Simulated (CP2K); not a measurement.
**CH4AlClO (SMILES C[O][AlH][Cl]): BLYP-D3(BJ)/DZVP-MOLOPT-SR-GTH (core potential)**

What is the vertical ionisation energy of CH4AlClO at BLYP-D3(BJ)/DZVP-MOLOPT-SR-GTH (core potential)? 

Program for the calculation: CP2K 2026.2.

1 further run of the same task is left out (set aside as unsound or not needed). Runs told in other sessions of the task aren't counted.

## Step 1: The molecule

The species is CH4AlClO (8 atoms), meant as a singlet with charge 0. SMILES: `C[O][AlH][Cl]`. The coordinates come from a PBE0-D4/def2-TZVP relaxation. This is one conformer, not always the lowest.

Bond lengths: C1–O2 1.400 Å, O2–Al3 1.672 Å, Al3–Cl4 2.097 Å, C1–H5 1.094 Å, C1–H6 1.096 Å, C1–H7 1.094 Å, Al3–H8 1.563 Å. Angles: C1–O2–Al3 136.5°, O2–Al3–Cl4 118.9°, O2–C1–H5 109.9°, O2–C1–H6 112.3°, O2–C1–H7 109.8°, O2–Al3–H8 119.8°, Cl4–Al3–H8 121.3°, H5–C1–H6 108.3°, H5–C1–H7 108.0°, H6–C1–H7 108.3°.

## Step 2: The energy at BLYP-D3(BJ)/DZVP-MOLOPT-SR-GTH (core potential)

job.inp

```
&GLOBAL
 PROJECT job
 RUN_TYPE ENERGY
 PRINT_LEVEL MEDIUM
&END

&FORCE_EVAL
 METHOD Quickstep
 &DFT
  BASIS_SET_FILE_NAME BASIS_MOLOPT
  POTENTIAL_FILE_NAME GTH_POTENTIALS
  &QS
   METHOD GPW
   EPS_DEFAULT 1.0E-10
  &END
  &MGRID
   CUTOFF 400
   REL_CUTOFF 50
   NGRIDS 4
  &END
  &POISSON
   PERIODIC NONE
   POISSON_SOLVER MULTIPOLE
  &END
  &SCF
   SCF_GUESS ATOMIC
   EPS_SCF 1.0E-06
   MAX_SCF 80
   ADDED_MOS 10
   &DIAGONALIZATION
    ALGORITHM STANDARD
   &END
   &MIXING
    METHOD PULAY_MIXING
    ALPHA 0.3
    NBUFFER 8
   &END
  &END
  &XC
   &XC_FUNCTIONAL BLYP
   &END
   &VDW_POTENTIAL
    POTENTIAL_TYPE PAIR_POTENTIAL
    &PAIR_POTENTIAL
     TYPE DFTD3(BJ)
     PARAMETER_FILE_NAME dftd3.dat
     REFERENCE_FUNCTIONAL BLYP
     R_CUTOFF 15
    &END
   &END
  &END
  &PRINT
   &MOMENTS
    PERIODIC F
    REFERENCE COM
    MAX_MOMENT 1
   &END
   &MO ON
    ENERGIES T
    OCCUPATION_NUMBERS T
    NDIGITS 6
    &EACH
     QS_SCF 0
    &END
    ADD_LAST NUMERIC
   &END
   &HIRSHFELD OFF
   &END
  &END
 &END
 &SUBSYS
  &CELL
   ABC 9.9 11.6 9.1
   PERIODIC NONE
  &END
  &COORD
   C      0.132200     1.250600     0.263000
   O      0.645300     0.052000    -0.246000
   Al     0.103400    -1.519700    -0.426600
   Cl    -1.829000    -2.007800     0.224400
   H      0.118400     2.012400    -0.522500
   H     -0.886500     1.136200     0.650000
   H      0.770200     1.612600     1.075000
   H      1.038000    -2.593300    -1.072900
  &END
  &TOPOLOGY
   &CENTER_COORDINATES
   &END
  &END
  &KIND C
   BASIS_SET DZVP-MOLOPT-SR-GTH-q4
   POTENTIAL GTH-BLYP-q4
  &END
  &KIND O
   BASIS_SET DZVP-MOLOPT-SR-GTH-q6
   POTENTIAL GTH-BLYP-q6
  &END
  &KIND Al
   BASIS_SET DZVP-MOLOPT-SR-GTH-q3
   POTENTIAL GTH-BLYP-q3
  &END
  &KIND Cl
   BASIS_SET DZVP-MOLOPT-SR-GTH-q7
   POTENTIAL GTH-BLYP-q7
  &END
  &KIND H
   BASIS_SET DZVP-MOLOPT-SR-GTH-q1
   POTENTIAL GTH-BLYP-q1
  &END
 &END
&END
```

On the command line:

```bash
OMP_NUM_THREADS=1 cp2k.psmp -i job.inp > job.out 2>&1
```

The program printed:

```text
CP2K| version string:                                       CP2K version 2026.2
[...]
 GLOBAL| Method name                                                        CP2K
[...]
 GLOBAL| Run type                                                         ENERGY
[...]
 DFT| Spin restricted Kohn-Sham (RKS) calculation                            RKS
 DFT| Multiplicity                                                             1
[...]
 DFT| Charge                                                                   0
[...]
 FUNCTIONAL| BECKE88:
 FUNCTIONAL| LYP:
[...]
 QS| Method:                                                                 GPW
[...]
 QS| Density cutoff [a.u.]:                                                200.0
[...]
 QS| Relative density cutoff [a.u.]:                                        25.0
[...]
                             - Atoms:                                          8
[...]
                             - Spherical basis functions:                     72
[...]
 Number of electrons:                                                         24
[...]
     1 NoMix/Diag. 0.30E+00    1.6     1.09089575       -40.4712667027 -4.05E+01
[...]
    17 Pulay/Diag. 0.30E+00    1.5     0.00000057       -41.1205059460  2.36E-07
  *** SCF run converged in    17 steps ***
[...]
  Overlap energy of the core charge distribution:               0.00000081300597
  Self energy of the core charge distribution:               -100.06821682260700
  Core Hamiltonian energy:                                     27.27046223558057
  Hartree energy:                                              42.04458006461710
  Exchange-correlation energy:                                -10.35605775677764
  Dispersion energy:                                           -0.01127447978285
  Total energy:                                               -41.12050594596385
[...]
                     Mulliken Population Analysis
 #  Atom  Element  Kind  Atomic population                           Net charge
       1     C        1          4.115349                             -0.115349
       2     O        2          6.350880                             -0.350880
       3     Al       3          2.496246                              0.503754
       4     Cl       4          7.300183                             -0.300183
       5     H        5          0.929897                              0.070103
       6     H        5          0.935455                              0.064545
       7     H        5          0.929922                              0.070078
       8     H        5          0.942068                              0.057932
 # Total charge                             24.000000                 -0.000000
[...]
  Dipole moment [Debye]
    X=  0.4422556E+00 Y=  0.8048371E+00 Z=  0.2309118E-01  Total=      0.9186327
 ENERGY| Total FORCE_EVAL ( QS ) energy [hartree]            -41.120505945963849
[...]
```

Run time: 29 s. Hardware: 1 thread of Intel Xeon 6975P-C (Granite Rapids), shared host; peak memory 1.5 GiB.

## Step 3: The doublet cation, same level

qs.inp

```
&GLOBAL
 PROJECT qs
 RUN_TYPE ENERGY
 PRINT_LEVEL MEDIUM
&END

&FORCE_EVAL
 METHOD QUICKSTEP
 &DFT
  BASIS_SET_FILE_NAME BASIS_MOLOPT
  POTENTIAL_FILE_NAME GTH_POTENTIALS
  CHARGE 1
  MULTIPLICITY 2
  SPIN_POLARIZED T
  &QS
   METHOD GPW
   EPS_DEFAULT 1.0E-10
  &END
  &MGRID
   CUTOFF 400
   REL_CUTOFF 50
   NGRIDS 4
  &END
  &POISSON
   PERIODIC NONE
   POISSON_SOLVER MULTIPOLE
  &END
  &SCF
   SCF_GUESS ATOMIC
   EPS_SCF 1.0E-06
   MAX_SCF 40
   &OT
    MINIMIZER CG
    PRECONDITIONER FULL_ALL
   &END
   &OUTER_SCF
    EPS_SCF 1.0E-06
    MAX_SCF 10
   &END
  &END
  &XC
   &XC_FUNCTIONAL BLYP
   &END
   &VDW_POTENTIAL
    POTENTIAL_TYPE PAIR_POTENTIAL
    &PAIR_POTENTIAL
     TYPE DFTD3(BJ)
     PARAMETER_FILE_NAME dftd3.dat
     REFERENCE_FUNCTIONAL BLYP
     R_CUTOFF 15
    &END
   &END
  &END
  &PRINT
   &MOMENTS
    PERIODIC F
    REFERENCE COM
    MAX_MOMENT 1
   &END
   &MO_CUBES
    NLUMO 3
    NHOMO -1
    WRITE_CUBE F
   &END
   &HIRSHFELD OFF
   &END
  &END
 &END
 &SUBSYS
  &CELL
   ABC 9.9 11.6 9.1
   PERIODIC NONE
  &END
  &COORD
   C      0.132200     1.250600     0.263000
   O      0.645300     0.052000    -0.246000
   Al     0.103400    -1.519700    -0.426600
   Cl    -1.829000    -2.007800     0.224400
   H      0.118400     2.012400    -0.522500
   H     -0.886500     1.136200     0.650000
   H      0.770200     1.612600     1.075000
   H      1.038000    -2.593300    -1.072900
  &END
  &TOPOLOGY
   &CENTER_COORDINATES
   &END
  &END
  &KIND C
   BASIS_SET DZVP-MOLOPT-SR-GTH-q4
   POTENTIAL GTH-BLYP-q4
  &END
  &KIND O
   BASIS_SET DZVP-MOLOPT-SR-GTH-q6
   POTENTIAL GTH-BLYP-q6
  &END
  &KIND Al
   BASIS_SET DZVP-MOLOPT-SR-GTH-q3
   POTENTIAL GTH-BLYP-q3
  &END
  &KIND Cl
   BASIS_SET DZVP-MOLOPT-SR-GTH-q7
   POTENTIAL GTH-BLYP-q7
  &END
  &KIND H
   BASIS_SET DZVP-MOLOPT-SR-GTH-q1
   POTENTIAL GTH-BLYP-q1
  &END
 &END
&END
```

On the command line:

```bash
OMP_NUM_THREADS=1 cp2k.psmp qs.inp > qs.out
```

The program printed (excerpt; [...] marks lines left out):

```text
CP2K| version string:                                       CP2K version 2026.2
[...]
 GLOBAL| Method name                                                        CP2K
[...]
 GLOBAL| Run type                                                         ENERGY
[...]
 DFT| Spin unrestricted (spin-polarized) Kohn-Sham calculation               UKS
 DFT| Multiplicity                                                             2
[...]
 DFT| Charge                                                                   1
[...]
 FUNCTIONAL| BECKE88:
 FUNCTIONAL| LYP:
[...]
 QS| Method:                                                                 GPW
[...]
 QS| Density cutoff [a.u.]:                                                200.0
[...]
 QS| Relative density cutoff [a.u.]:                                        25.0
[...]
                             - Atoms:                                          8
[...]
                             - Spherical basis functions:                     72
[...]
 Number of electrons:                                                         12
[...]
     1 OT CG       0.15E+00    2.2     0.12901316       -38.2519950069 -3.83E+01
[...]
    15 OT CG       0.21E+00    2.4     0.00000059       -40.7523043785 -2.58E-10
  *** SCF run converged in    15 steps ***
[...]
  Overlap energy of the core charge distribution:               0.00000081300597
  Self energy of the core charge distribution:               -100.06821682260700
  Core Hamiltonian energy:                                     26.93300206479555
  Hartree energy:                                              42.41040253344816
  Exchange-correlation energy:                                -10.01621848735497
  Dispersion energy:                                           -0.01127447978285
  Total energy:                                               -40.75230437849513
[...]
                     Mulliken Population Analysis
 #  Atom  Element  Kind  Atomic population (alpha,beta) Net charge  Spin moment
       1     C        1         2.017455     1.960067     0.022479     0.057388
       2     O        2         3.299025     2.863205    -0.162229     0.435820
       3     Al       3         1.138829     1.134706     0.726465     0.004123
[...]
  Dipole moment [Debye]
    X=  0.1720307E+01 Y=  0.2974126E+01 Z= -0.9334873E-01  Total=      3.4370906
[...]
 HOMO - LUMO gap [eV] :    0.045408
 ENERGY| Total FORCE_EVAL ( QS ) energy [hartree]            -40.752304378495133
[...]
```

Wall time 3.5 min (1 thread of Intel Xeon 6975P-C (Granite Rapids), shared host); peak memory 1.2 GiB.

## Step 4: What came out

Level: BLYP-D3(BJ)/DZVP-MOLOPT-SR-GTH (core potential).

| quantity | value |
| --- | --- |
| singlet CH4AlClO: total energy | -41.12051 Eh |
| singlet CH4AlClO: dipole moment | 0.92 D |
| singlet CH4AlClO: HOMO energy | -6.73 eV |
| singlet CH4AlClO: LUMO energy | -1.16 eV |
| singlet CH4AlClO: HOMO–LUMO gap | 5.56 eV |
| singlet CH4AlClO: dispersion energy | -29.60 kJ/mol |
| doublet cation: total energy | -40.75230 Eh |
| doublet cation: HOMO energy (highest over α and β) | -13.14 eV |
| doublet cation: LUMO energy (lowest over α and β) | -13.10 eV |
| doublet cation: dispersion energy | -29.60 kJ/mol |
| doublet cation: ⟨S²⟩ | 0.754 |
| vertical ionisation energy (to the doublet cation) | 10.019 eV |

**Reading.** The vertical ionisation energy comes to 10.02 eV (231 kcal/mol). −ε(HOMO) before ionisation, 6.73 eV, is 3.29 eV below this ionisation energy.
